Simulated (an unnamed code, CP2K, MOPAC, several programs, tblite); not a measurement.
Energy against volume for BaMg3S4 as one 8-atom ordering (Pm-3m) on the rocksalt lattice, at fixed shape and fractional coordinates, computed by several methods (PBE and r2SCAN, where shown, with plane waves in the unnamed code); the cell shown is that of r2SCAN. It is cubic, Pm-3m (No. 221); a = 5.670 Å in the conventional setting, 22.78 Å³ an atom. Mg has 6 S at 2.83 Å; S has 2 Ba at 2.83 Å and 4 Mg at 2.83 Å; Ba has 6 S at 2.83 Å; S has 6 Mg at 2.83 Å. The structure was generated, not taken from experiment, and needn't be the ground state; spin polarisation is off. Energies count from each curve's lowest point; fits are third-order Birch-Murnaghan.

Space group Pm-3m (No. 221). a = 5.670 Å, b = 5.670 Å, c = 5.670 Å, α = 90.00°, β = 90.00°, γ = 90.00°
```json
{"atom": "Mg", "site": "3d", "symmetry": "4/mm.m", "x": "0.5000", "y": "0.0000", "z": "0.0000"}
{"atom": "S", "site": "3c", "symmetry": "4/mm.m", "x": "0.0000", "y": "0.5000", "z": "0.5000"}
{"atom": "Ba", "site": "1b", "symmetry": "m-3m", "x": "0.5000", "y": "0.5000", "z": "0.5000"}
{"atom": "S", "site": "1a", "symmetry": "m-3m", "x": "0.0000", "y": "0.0000", "z": "0.0000"}
```

GFN2-xTB (tblite), on the shape of the cell shown, as a cluster of 64 atoms at the zone centre:
```
V (Å³/atom)  E (meV/atom)
     20.047          0.00
     21.414         24.99
     22.780         64.82
     24.147        112.90
     25.514        166.06
```
This method gives a far smaller gap than DFT in a full basis, or none.
The lowest point is an end point, so the minimum isn't bracketed.

Task: r2SCAN, on the shape of its own relaxed cell, gives
```
V (Å³/atom)  E (meV/atom)
     21.414         17.42
     22.097          4.12
     22.780          0.00
     23.464          3.77
     24.147         14.29
```
What equilibrium volume and bulk modulus follow?

Result: V₀ = 22.78 Å³ an atom and B₀ = 61 GPa.

PM7 (MOPAC), on the shape of the cell shown, as a cluster of 64 atoms at the zone centre:

| V (Å³/atom) | E (meV/atom) |
| --- | --- |
| 20.047 | 258.52 |
| 21.414 | 98.60 |
| 22.780 | 17.12 |
| 24.147 | 0.00 |
| 25.514 | 10.99 |

This method gives a far smaller gap than DFT in a full basis, or none.
The points scatter about a smooth fit, so no fit is quoted.

PBE/SZV (CP2K), on the shape of the cell shown:
```csv
V (Å³/atom),E (meV/atom)
20.047,349.56
21.414,205.21
22.780,111.88
24.147,44.12
25.514,0.00
```
This method gives a far smaller gap than DFT in a full basis, or none.
The lowest point is an end point, so the minimum isn't bracketed.

Task: PBE, on the shape of its own relaxed cell, gives
```tsv
V (Å³/atom)	E (meV/atom)
21.602	16.61
22.291	3.98
22.980	0.00
23.670	3.43
24.359	13.19
```
What equilibrium volume and bulk modulus follow?

Result: V₀ = 22.99 Å³ an atom and B₀ = 57 GPa.

The runs are scalar-relativistic, without spin-orbit coupling.

Wall times: PBE single point in the unnamed code (5 runs, 8 atoms), 1.6 to 2 s each on 2 threads; r2SCAN single point in the unnamed code (5 runs, 8 atoms), 4 to 5 s each on 2 threads. They ran on Intel Xeon 6975P-C (Granite Rapids). Each time covers all that its run computed. The hosts were shared, so the times are rough. The unnamed code was a development build.
